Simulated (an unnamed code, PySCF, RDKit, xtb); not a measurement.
**Solving C2H4BLi+, step by step**

Given the formula C2H4BLi+ (charge +1, odd number of electrons) and nothing else, which arrangement of the atoms is the most stable in the gas at 400 K, and what are its properties?

Plan: many cheap relaxations first (GFN2-xTB), then density-functional screening, relaxation at B3LYP-D3(BJ)/6-311G**, vibrations and a final energy. The numbers are computed, not measured.

6 further runs of the same task are left out: 6 set aside as unsound or not needed.

## (1) Drawing up candidates

A program enumerates the bonding patterns with one Lewis structure each (two rings at most, one unusual centre or charged pair), with their diastereomers. O–O, O–halogen and N–halogen bonds and N–N–N chains are not drawn. That gives 16 candidates.

c021 [Li][CH][B+]C; c091 [Li][CH2][CH][BH+]; c105 [BH+][CH][Li-][CH2+]; c185 [CH2][B+][Li-][CH2+]; c196 [BH+][Li-][CH][CH2+]; c393 [Li][B]([CH2])[CH2+]; c396 [Li][C](B)[CH2+]; c420 [Li][B+][CH]C; c474 [Li][C@H]([BH+])[CH2]; c491 [Li][CH]C[BH+]; c493 [Li][C]([BH+])C; c527 [Li][CH]B[CH2+]; c531 [Li][CH2][B+][CH2]; c612 [Li][B+]C[CH2]; c687 [Li][BH][CH][CH2+]; c885 [Li][CH+][CH]B.

Candidates are built by distance geometry, with a force field where one applies, in up to four conformers (letters a to d). 6 starts with atoms placed at random are added, to find patterns that the rules miss.

## (2) Cheap relaxation of all starts

All 43 starts are relaxed the same way. One of them, c637 (atoms placed at random), in full:

start.xyz reads:

```xyz
8
c637
C      1.224680    -0.146860     1.092160
C      0.320340     0.868780    -1.592230
B     -0.349410    -0.773740     0.462310
Li    -0.538320     1.542250    -0.166190
H     -0.056760     0.238320     0.177960
H      0.366340    -1.889400     1.358900
H     -0.323580    -0.815600     1.522180
H      1.244490     0.642540    -0.594620
```

Launch:

```
$ xtb start.xyz --gfn 2 --opt --chrg 1 --uhf 1
```

The program printed (excerpt; [...] marks lines left out):

```text
* xtb version 6.7.1
[...]
          :  # basis functions                  20          :
[...]
          :  # electrons                        15          :
[...]
          :  Hamiltonian                  GFN2-xTB          :
[...]
          :  net charge                          1          :
          :  unpaired electrons                  1          :
[...]
   *** convergence criteria satisfied after 21 iterations ***
[...]
   *** GEOMETRY OPTIMIZATION CONVERGED AFTER 38 ITERATIONS ***
[...]
   *** convergence criteria satisfied after 3 iterations ***
[...]
         ::                     SUMMARY                     ::
         :::::::::::::::::::::::::::::::::::::::::::::::::::::
         :: total energy              -7.322108256366 Eh    ::
         :: gradient norm              0.000484348085 Eh/a0 ::
         :: HOMO-LUMO gap              2.746984541629 eV    ::
         ::.................................................::
         :: SCC energy                -7.469378341633 Eh    ::
         :: -> isotropic ES            0.133628326311 Eh    ::
         :: -> anisotropic ES         -0.007924872133 Eh    ::
         :: -> anisotropic XC          0.005889959670 Eh    ::
         :: -> dispersion             -0.002461767087 Eh    ::
         :: repulsion energy           0.147270085267 Eh    ::
         :: add. restraining           0.000000000000 Eh    ::
         :: total charge               1.000000000000 e     ::
         :::::::::::::::::::::::::::::::::::::::::::::::::::::
[...]
         8        1.0000           -0.5319562             -14.4753 (HOMO)
         9                         -0.4310064             -11.7283 (LUMO)
[...]
          | TOTAL ENERGY               -7.322108256366 Eh   |
          | GRADIENT NORM               0.000484348085 Eh/α |
          | HOMO-LUMO GAP               2.746984541629 eV   |
           -------------------------------------------------
[...]
```

## (3) What the search left

41 of the 43 relaxations converged; 25 ended on a minimum already found. 16 distinct structures remain:

| label | start | SMILES after | spin | energy (kcal/mol) | note |
| --- | --- | --- | --- | --- | --- |
| c637 | random | [CH2][C]1[Li]2[H][BH]21 ‡ | doublet | 0.0 |  |
| c396b | drawn | [CH2][C]1[Li][BH2]1 ‡ | doublet | 0.1 | bonds changed |
| c970 | random | [CH3][C]1[Li][BH]1 ‡ | doublet | 4.0 |  |
| c474a | drawn | [Li][CH2][CH][BH+] | doublet | 4.6 | bonds changed |
| c687a | drawn | [CH2][CH]1[Li][BH]1 ‡ | doublet | 6.5 | bonds changed |
| c393a | drawn and random | [Li][CH2][B+][CH2] | doublet | 7.2 | bonds changed |
| c527b | drawn and random | [Li][CH]1[BH][CH2]1 ‡ | doublet | 7.8 | bonds changed |
| c885d | drawn | [Li][CH+][CH]B | doublet | 11.3 |  |
| c885c | drawn | [Li][CH+][CH]B | doublet | 11.6 |  |
| c885a | drawn | [Li][CH+][CH]B | doublet | 11.9 |  |
| c021a | drawn | [Li][CH][B+]C | doublet | 12.0 |  |
| c088 | random | [Li]1[BH]2[CH][CH2]12 ‡ | doublet | 12.6 |  |
| c612b | drawn | [Li][B]1[CH2][CH2]1 ‡ | doublet | 14.6 | bonds changed |
| c420a | drawn | [Li][B+][CH]C | doublet | 21.5 |  |
| c493b | drawn | [H][H].[Li][B][C][CH2] ‡ | doublet | 67.8 | fell apart |
| c196b | drawn | [B][Li]1[CH2][CH2]1 ‡ | doublet | 110.0 | bonds changed |

‡ marks the bonded skeleton alone, with all bonds drawn single: no Lewis structure was assigned that passes a check against the bond lengths.

GFN2-xTB has no spin polarisation, so it can't rank spin states and is rough for open shells.

## (4) Single points on the low minima

A choice of the minima (the low ones first, few conformers of a pattern, up to a cap) and the lowest that fell apart get a single point at r2SCAN-D4/def2-SVP on the tight-binding geometry, and one at HF/STO-3G for comparison. Within 40 kcal/mol but not screened, among others: c885a. The first, c637:

input.yaml reads:

```yaml
crystal:
  periodic: [false, false, false]
  atoms:
    - {symbol: C, position_ang: [0.363368, -0.090646, 0.088489]}
    - {symbol: C, position_ang: [0.768160, 0.353440, -1.052619]}
    - {symbol: B, position_ang: [0.011258, -0.797208, 1.325567]}
    - {symbol: Li, position_ang: [-0.914802, 1.311739, 1.423541]}
    - {symbol: H, position_ang: [0.183200, 0.286848, -1.966951]}
    - {symbol: H, position_ang: [0.561305, -1.789231, 1.595627]}
    - {symbol: H, position_ang: [-0.849871, -0.362954, 2.063896]}
    - {symbol: H, position_ang: [1.765161, 0.754302, -1.217081]}
basis:
  gaussian:
    orbitals: def2-SVP
total_charge: 1
magnetization:
  spin_polarized: true
  initial_magnetization: 1
hamiltonian:
  xc: {name: r2SCAN}
  dispersion: d4
scf:
  lower_state_search: off
```

Launch:

```
$ dft run input.yaml --threads 2 --pin off --max-ram 4350MiB --events-out events.jsonl --progress --plain --runs-dir runs
```

The program printed (excerpt; [...] marks lines left out):

```text
Warning: RAYON_NUM_THREADS=2 ignored (pool sized by the plan → 2); use --threads N
Functional definition: r2SCAN
  name "r2SCAN"
[...]
838 factors; their error is unknown
[...]
mean field -3007.50047090 eV, -110.5236037486 hartree, gradient 6.0e-6 eV, S^2 0.756272; 0 other end points of the search recorded, 0 dependent functions left out
reference -3007.50048621 eV, -110.5236043112 hartree; 12, 11 occupied and 59, 60 virtual orbitals, 838 factors
Total energy: -3007.52313686 eV, -110.5244367071 hartree
Checks for a lower state left out: stability, starts, cluster_reference, orbital_swaps, neighbouring_geometries, increment
```

Run time: 2.2 s. Hardware: 2 threads of Arm Neoverse V1, shared host.

Relative energies in kcal/mol, each column from its lowest structure that stays in one piece:

| label | SMILES | spin | GFN2-xTB | HF/STO-3G | r2SCAN-D4/def2-SVP |
| --- | --- | --- | --- | --- | --- |
| c393a | [Li][CH2][B+][CH2] | doublet | 7.2 | 3.8 | 0.0 |
| c021a | [Li][CH][B+]C | doublet | 12.0 | 0.0 | 2.9 |
| c637 | [CH2][C]1[Li]2[H][BH]21 ‡ | doublet | 0.0 | 21.5 | 12.7 |
| c474a | [Li][CH2][CH][BH+] | doublet | 4.6 | 24.0 | 14.1 |
| c687a | [CH2][CH]1[Li][BH]1 ‡ | doublet | 6.5 | 14.8 | 17.9 |
| c088 | [Li]1[BH]2[CH][CH2]12 ‡ | doublet | 12.6 | 29.8 | 18.0 |
| c970 | [CH3][C]1[Li][BH]1 ‡ | doublet | 4.0 | 18.8 | 18.8 |
| c527b | [Li][CH]1[BH][CH2]1 ‡ | doublet | 7.8 | 31.7 | 20.0 |
| c396b | [CH2][C]1[Li][BH2]1 ‡ | doublet | 0.1 | 32.6 | 21.5 |
| c612b | [Li][B]1[CH2][CH2]1 ‡ | doublet | 14.6 | 39.0 | 30.1 |
| c420a | [Li][B+][CH]C | doublet | 21.5 | 17.8 | 32.3 |
| c885d | [Li][CH+][CH]B | doublet | 11.3 | 32.3 | 33.7 |
| c885c | [Li][CH+][CH]B | doublet | 11.6 | 35.4 | 36.7 |
| c493b | [H][H].[Li][B][C][CH2] ‡ | doublet | 67.8 | 86.3 | 80.2 |

‡ marks the bonded skeleton alone, with all bonds drawn single: no Lewis structure was assigned that passes a check against the bond lengths.

Measured from c393a, GFN2-xTB misplaces c885c by 32 kcal/mol against r2SCAN-D4/def2-SVP, so minima dropped on its energies alone could hide the lowest isomer.

## (5) A second chance for lost patterns

Some ordinary bonding patterns rearranged or fell apart under GFN2-xTB. Their starts are relaxed at r2SCAN-D4/def2-SVP instead (label ending in r). The first, c474ar:

input.yaml reads:

```yaml
crystal:
  periodic: [false, false, false]
  atoms:
    - {symbol: C, position_ang: [-0.118322, 0.546902, -1.306213]}
    - {symbol: C, position_ang: [-0.272527, 2.077612, -1.272985]}
    - {symbol: B, position_ang: [0.601577, -0.129264, -0.138498]}
    - {symbol: Li, position_ang: [-2.023523, -0.279936, -1.307742]}
    - {symbol: H, position_ang: [0.401393, 0.235081, -2.191351]}
    - {symbol: H, position_ang: [-0.077025, -0.671863, 0.458349]}
    - {symbol: H, position_ang: [0.771741, 2.498610, -1.286774]}
    - {symbol: H, position_ang: [-0.802913, 2.408185, -2.176587]}
basis:
  gaussian: {orbitals: def2-SVP}
magnetization: {spin_polarized: true, initial_magnetization: 1}
total_charge: 1
relax: {f_tol: 0.01}
hamiltonian: {xc: r2scan, dispersion: d4}
```

Launch:

```
$ dft run input.yaml --threads 2 --pin off --max-ram 4350MiB --events-out events.jsonl --progress --plain --runs-dir runs
```

The program printed (excerpt; [...] marks lines left out):

```text
Warning: RAYON_NUM_THREADS=2 ignored (pool sized by the plan → 2); use --threads N
[...]
[... 2 set-up lines as earlier in the session ...]
[...]
838 factors; their error is unknown
[...]
mean field -3004.35375737 eV, -110.4079641592 hartree, gradient 2.7e-5 eV, S^2 0.937273; 2 other end points of the search recorded, 0 dependent functions left out
[...]
reference -3004.35377630 eV, -110.4079648547 hartree; 12, 11 occupied and 59, 60 virtual orbitals, 838 factors
[...]
Atom 3 at    -2.148695     0.685087    -1.171412 Å, force    -0.001450     0.001304     0.000407 eV/Å
Atom 4 at     0.273201    -0.068601    -2.261578 Å, force     0.007075     0.006380     0.005859 eV/Å
Atom 5 at     0.675289    -1.025021     0.659657 Å, force    -0.002656    -0.001837     0.002149 eV/Å
Atom 6 at    -0.302596     2.609753    -0.734759 Å, force     0.004938    -0.002753    -0.002270 eV/Å
Atom 7 at    -0.248117     2.314725    -2.580364 Å, force    -0.003512    -0.001444    -0.000183 eV/Å
Dipole moment:    -1.300469    -0.305829     0.109896 e Å
```

Run time: 53 s. Hardware: 2 threads of Arm Neoverse V1, shared host.

Energies at r2SCAN-D4/def2-SVP after that relaxation, from the lowest structure of the screen (which was not relaxed at this level):

| label | SMILES | spin | energy (kcal/mol) |
| --- | --- | --- | --- |
| c474ar | [BH][CH]1[Li][CH2]1 ‡ | doublet | 10.4 |
| c491ar | [Li]1[BH]2[CH2][CH]12 ‡ | doublet | 15.3 |
| c612ar | [Li]1[B]2[CH2][CH2]12 ‡ | doublet | 24.1 |

‡ marks the bonded skeleton alone, with all bonds drawn single: no Lewis structure was assigned that passes a check against the bond lengths.

## (6) Refinement at B3LYP-D3(BJ)/6-311G**

6 candidates are relaxed at B3LYP-D3(BJ)/6-311G** (chosen among the lowest in one piece). The first, c393a:

input.yaml reads:

```yaml
crystal:
  periodic: [false, false, false]
  atoms:
    - {symbol: C, position_ang: [0.527145, 1.778834, -1.180878]}
    - {symbol: C, position_ang: [-0.970395, -0.658089, -1.371733]}
    - {symbol: B, position_ang: [-0.265030, 0.574323, -1.245335]}
    - {symbol: Li, position_ang: [-0.308944, 3.230047, 0.137165]}
    - {symbol: H, position_ang: [1.478143, 1.732821, -0.651815]}
    - {symbol: H, position_ang: [0.566945, 2.447674, -2.038596]}
    - {symbol: H, position_ang: [-0.528366, -1.617832, -1.147386]}
    - {symbol: H, position_ang: [-1.976101, -0.758396, -1.750405]}
basis:
  gaussian:
    orbitals: 6-311G_st__st_.json
total_charge: 1
magnetization:
  spin_polarized: true
  initial_magnetization: 1
hamiltonian:
  xc: {name: B3LYP}
  dispersion: d3bj
relax:
  f_tol: 0.003
```

The basis set 6-311G** is read from a file made from the Basis Set Exchange's data (not shown).

Launch:

```
$ dft run input.yaml --threads 2 --pin off --max-ram 4350MiB --events-out events.jsonl --progress --plain --runs-dir runs
```

The program printed (excerpt; [...] marks lines left out):

```text
Warning: RAYON_NUM_THREADS=2 ignored (pool sized by the plan → 2); use --threads N
[...]
Functional definition: B3LYP
  name "B3LYP"
[...]
813 factors; their error is unknown
[...]
mean field -3013.38157011 eV, -110.7397301581 hartree, gradient 4.5e-5 eV, S^2 0.761525; 0 other end points of the search recorded, 0 dependent functions left out
[...]
reference -3013.38183868 eV, -110.7397400277 hartree; 12, 11 occupied and 84, 85 virtual orbitals, 813 factors
[...]
Atom 3 at    -0.484902     2.994429     0.146883 Å, force    -0.000024     0.000019     0.000026 eV/Å
Atom 4 at     1.520207     1.766970    -0.658167 Å, force     0.000333    -0.000012     0.000106 eV/Å
Atom 5 at     0.602359     2.472501    -2.076005 Å, force     0.000084     0.000156     0.000076 eV/Å
Atom 6 at    -0.565937    -1.598809    -1.078384 Å, force     0.000154     0.000014     0.000000 eV/Å
Atom 7 at    -2.004467    -0.635502    -1.687341 Å, force     0.000032    -0.000387    -0.000092 eV/Å
Dipole moment:    -0.382118     1.197535     0.888679 e Å
```

Run time: 42 s. Hardware: 2 threads of Arm Neoverse V1, shared host.

Energy change by step (eV): 0.0000, 0.0752, -0.0267, -0.0454, -0.0530, -0.0543, -0.0556, -0.0558, -0.0559, -0.0556, -0.0560, -0.0560, -0.0560, -0.0560, -0.0560.

After the run. Bond lengths: C1–B3 1.418 Å, C2–B3 1.453 Å, C1–Li4 2.133 Å, C1–H5 1.093 Å, C1–H6 1.092 Å, C2–H7 1.087 Å, C2–H8 1.087 Å. Angles: C1–B3–C2 178.0°, B3–C1–Li4 104.3°, B3–C1–H5 118.2°, B3–C1–H6 120.1°, Li4–C1–H5 95.3°, Li4–C1–H6 98.1°, B3–C2–H7 121.9°, B3–C2–H8 122.8°, H5–C1–H6 113.9°, H7–C2–H8 115.2°.

## (7) The relaxed candidates

| label | spin | r2SCAN-D4/def2-SVP (kcal/mol) | B3LYP-D3(BJ)/6-311G**, relaxed (kcal/mol) | time | note |
| --- | --- | --- | --- | --- | --- |
| c393a | doublet | 0.0 | 0.0 | 42 s |  |
| c021a | doublet | 2.9 | 3.3 | 25 s |  |
| c637 | doublet | 12.7 | 10.6 | 32 s | rearranged to [CH2][C]1[Li][H][BH]1 ‡ |
| c474ar | doublet | 10.4 | 11.4 | 23 s |  |
| c474a | doublet | 14.1 | 11.4 | 41 s | same minimum as c474ar |
| c491ar | doublet | 15.3 | 21.7 | 51 s | rearranged to [Li][CH]1[BH][CH2]1 ‡ |

‡ marks the bonded skeleton alone, with all bonds drawn single: no Lewis structure was assigned that passes a check against the bond lengths.

c393a: Bond lengths: C1–B3 1.418 Å, C2–B3 1.453 Å, C1–Li4 2.133 Å, C1–H5 1.093 Å, C1–H6 1.092 Å, C2–H7 1.087 Å, C2–H8 1.087 Å. Angles: C1–B3–C2 178.0°, B3–C1–Li4 104.3°, B3–C1–H5 118.2°, B3–C1–H6 120.1°, Li4–C1–H5 95.3°, Li4–C1–H6 98.1°, B3–C2–H7 121.9°, B3–C2–H8 122.8°, H5–C1–H6 113.9°, H7–C2–H8 115.2°.

c021a: Bond lengths: C1–B3 1.409 Å, C2–B3 1.502 Å, C1–Li4 2.072 Å, C1–H5 1.087 Å, C2–H6 1.095 Å, C2–H7 1.097 Å, C2–H8 1.097 Å. Angles: C1–B3–C2 174.0°, B3–C1–Li4 122.8°, B3–C1–H5 129.2°, Li4–C1–H5 108.0°, B3–C2–H6 112.3°, B3–C2–H7 110.4°, B3–C2–H8 110.4°, H6–C2–H7 108.2°, H6–C2–H8 108.1°, H7–C2–H8 107.2°.

c637: Bond lengths: C1–C2 1.299 Å, C1–B3 1.493 Å, C1–Li4 2.213 Å, C2–H5 1.093 Å, B3–H6 1.180 Å, B3–H7 1.214 Å, C2–H8 1.093 Å. Angles: C2–C1–B3 178.8°, C2–C1–Li4 101.7°, B3–C1–Li4 77.1°, C1–C2–H5 121.9°, C1–C2–H8 121.9°, C1–B3–H6 123.4°, C1–B3–H7 118.3°, H5–C2–H8 116.0°, H6–B3–H7 118.2°.

c474ar: Bond lengths: C1–C2 1.408 Å, C1–B3 1.429 Å, C2–Li4 2.236 Å, C1–H5 1.100 Å, B3–H6 1.168 Å, C2–H7 1.085 Å, C2–H8 1.083 Å. Angles: C1–C2–Li4 72.3°, C2–C1–B3 133.4°, C1–C2–H7 121.1°, C1–C2–H8 120.2°, Li4–C2–H7 100.5°, Li4–C2–H8 109.5°, C2–C1–H5 116.6°, B3–C1–H5 109.9°, C1–B3–H6 175.6°, H7–C2–H8 117.1°.

## (8) Harmonic analysis of the finalists

The lowest few in one piece go on as finalists (c474ar, c491ar drop out). Harmonic vibrations at B3LYP-D3(BJ)/6-311G** test each finalist and give the zero-point energy and the thermal terms. The first, c393a:

input.yaml reads:

```yaml
crystal:
  periodic: [false, false, false]
  atoms:
    - symbol: C
      position_ang: [0.591898, 1.777551, -1.234361]
    - symbol: C
      position_ang: [-0.971082, -0.628016, -1.351822]
    - symbol: B
      position_ang: [-0.164679, 0.580258, -1.309785]
    - symbol: Li
      position_ang: [-0.484902, 2.994429, 0.146883]
    - symbol: H
      position_ang: [1.520207, 1.766970, -0.658167]
    - symbol: H
      position_ang: [0.602359, 2.472501, -2.076005]
    - symbol: H
      position_ang: [-0.565937, -1.598809, -1.078384]
    - symbol: H
      position_ang: [-2.004467, -0.635502, -1.687341]
basis:
  gaussian:
    orbitals: 6-311G_st__st_.json
total_charge: 1
scf:
  lower_state_search: off
phonons: {}
magnetization:
  spin_polarized: true
  initial_magnetization: 1
hamiltonian:
  xc: {name: B3LYP}
  dispersion: d3bj
```

The basis set 6-311G** is read from a file made from the Basis Set Exchange's data (not shown).

Launch:

```
$ dft run input.yaml --threads 2 --pin off --max-ram 4350MiB --events-out events.jsonl --progress --plain --runs-dir runs
```

The program printed (excerpt; [...] marks lines left out):

```text
Warning: RAYON_NUM_THREADS=2 ignored (pool sized by the plan → 2); use --threads N
[... 2 set-up lines as earlier in the session ...]
[...]
813 factors; their error is unknown
[...]
mean field -3013.43618591 eV, -110.7417372519 hartree, gradient 3.3e-6 eV, S^2 0.760483; 0 other end points of the search recorded, 0 dependent functions left out
[...]
reference -3013.43645999 eV, -110.7417473239 hartree; 12, 11 occupied and 84, 85 virtual orbitals, 813 factors
[...]
Atom 6 at    -0.565937    -1.598809    -1.078384 Å, force     0.000147     0.000030    -0.000006 eV/Å
Atom 7 at    -2.004467    -0.635502    -1.687341 Å, force     0.000018    -0.000388    -0.000091 eV/Å
Dipole moment:    -0.382118     1.197536     0.888678 e Å
Vibrations: 99.28 160.46 269.85 370.85 427.47 466.54 636.50 738.97 757.55 877.52 892.20 1328.26 1387.87 1565.10 3071.34 3127.77 3140.03 3208.41 cm⁻¹, zero-point energy 1.396431 eV
Checks for a lower state left out: stability, starts, cluster_reference, orbital_swaps, neighbouring_geometries, increment
```

It took 68 s on 2 threads of Arm Neoverse V1, shared host.

## (9) Zero-point energy and free-energy terms

At 400 K and 1 atm, ideal gas, rigid rotor and harmonic oscillator:

| label | SMILES | spin | point group | lowest mode (cm⁻¹) | zero-point (kcal/mol) | G − E (kcal/mol) |
| --- | --- | --- | --- | --- | --- | --- |
| c393a | [Li][CH2][B+][CH2] | doublet | C1 | 99 | 32.2 | 6.0 |
| c021a | [Li][CH][B+]C | doublet | C1 | 19i | 33.1 | 8.3 |
| c637 | [CH2][C]1[Li][H][BH]1 ‡ | doublet | Cs | 164 | 31.5 | 6.4 |

Chiral structures get −RT ln 2 for their mirror image.

‡ marks the bonded skeleton alone, with all bonds drawn single: no Lewis structure was assigned that passes a check against the bond lengths.

c021a keeps an imaginary mode, a small one that points to a nearly free motion; the harmonic terms are rough for it.

## (10) Energies at the top level

Single points at CCSD(T)/def2-SVP + MP2/def2-TZVPP - MP2/def2-SVP on the refined geometries decide the order.

c393a, CCSD(T)/def2-SVP:

input.yaml reads:

```yaml
crystal:
  periodic: [false, false, false]
  atoms:
    - {symbol: C, position_ang: [0.591898, 1.777551, -1.234361]}
    - {symbol: C, position_ang: [-0.971082, -0.628016, -1.351822]}
    - {symbol: B, position_ang: [-0.164679, 0.580258, -1.309785]}
    - {symbol: Li, position_ang: [-0.484902, 2.994429, 0.146883]}
    - {symbol: H, position_ang: [1.520207, 1.766970, -0.658167]}
    - {symbol: H, position_ang: [0.602359, 2.472501, -2.076005]}
    - {symbol: H, position_ang: [-0.565937, -1.598809, -1.078384]}
    - {symbol: H, position_ang: [-2.004467, -0.635502, -1.687341]}
basis:
  gaussian:
    orbitals: def2-SVP
total_charge: 1
scf:
  omitted_lower_state_checks: [cluster_reference]
correlation:
  method: ccsd_t
  frozen_orbitals: {B: 1, Li: 0, C: 1, H: 0}
magnetization:
  spin_polarized: true
  initial_magnetization: 1
```

Launch:

```
$ dft run input.yaml --threads 2 --pin off --max-ram 4350MiB --events-out events.jsonl --progress --plain --runs-dir runs
```

The program printed (excerpt; [...] marks lines left out):

```text
Warning: RAYON_NUM_THREADS=2 ignored (pool sized by the plan → 2); use --threads N
Functional definition: HF
  name "HF"
[...]
775 factors; integrals over basis functions are off by at most 1.4e-3 eV
[...]
mean field -2989.65587870 eV, -109.8678270806 hartree, gradient 2.8e-6 eV, S^2 0.792073; 0 other end points of the search recorded, 0 dependent functions left out
3 core orbitals not correlated: weight in the atoms' cores, before any rotation towards them, 1.000 or more for the frozen orbitals, at most 0.000 for the correlated occupied ones
reference -2989.65587870 eV, -109.8678270806 hartree; 9, 8 occupied and 59, 60 virtual orbitals, 775 factors
second order -8.75987504 eV of doubles, -0.00000000 eV of singles
cycle   1  -9.46583740 eV  change   -7.1e-1 eV  update   7.7e-2
[...]
cycle  13  -9.83084129 eV  change    6.4e-6 eV  update   1.2e-5
perturbative correction -0.32977323 eV, -0.0121189429 hartree
Total energy: -2999.81649322 eV, -110.2412227774 hartree
Checks for a lower state left out: cluster_reference
```

Wall time 5.7 s (2 threads of Arm Neoverse V1, shared host).

(Part 1 of 2 ends here.)
